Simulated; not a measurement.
# CmTe: the cost of one run

Program: an electronic-structure code. Level of theory: DFT PBEsol, scalar-relativistic, plane waves, PAW. These are calculated values, not measurements.

1 further run of the same task is left out (set aside as unsound or not needed).

## Step 1: Starting point

The structure is trigonal, space group R-3m (No. 166). Conventional cell: a = 4.276 Å, b = 4.276 Å, c = 10.659 Å, α = 90.00°, β = 90.00°, γ = 120.00°. Around Cm (site symmetry -3m) lie 6 Te at 3.04 Å. Te (site symmetry -3m) is surrounded by 6 Cm at 3.04 Å.

Coordinates:

```
Cm Te
1.0
     2.13824    1.23451    3.55307
    -2.13824    1.23451    3.55307
     0.00000   -2.46902    3.55307
Cm Te
1 1
Direct
  0.50000 0.50000 0.50000
  0.00000 0.00000 0.00000
```

The moments start at Cm 7.10 μB.

## Step 2: The first run (PBEsol, 6×6×6 mesh)

input.yaml reads:

```yaml
crystal:
  lattice:
    - [2.1382359258, 1.2345110874, 3.553072692]
    - [-2.1382359258, 1.2345110874, 3.553072692]
    - [0.0, -2.4690221747, 3.553072692]
  atoms:
    - { symbol: Cm, position: [0.5, 0.5, 0.5], spin: 7.1 }
    - { symbol: Te, position: [0.0, 0.0, 0.0] }
basis:
  ecutwfc: 420
  ecutrho_ratio: 4
kpoints:
  mp_grid: { grid: [6, 6, 6] }
hamiltonian:
  xc: pbesol
scf:
  occupations: { method: gaussian, width: 0.05 }
output:
  forces: true
  stress: true
  eigenvalues: true
  populations: true
magnetization:
  spin_polarized: true
relax:
  f_tol: 0.01
  max_steps: 40
  cell: { stress_tol: 0.1, fix: [volume] }
```

On the command line:

```console
$ dft run input.yaml --threads 4 --pin off --max-ram 4096MiB --backend cpu --events-out ev --progress --plain --runs-dir out
```

Q: Estimate wall time and peak memory on 4 threads of an Arm CPU, shared host.

About 9.2 s, with a peak of 0.43 GiB.
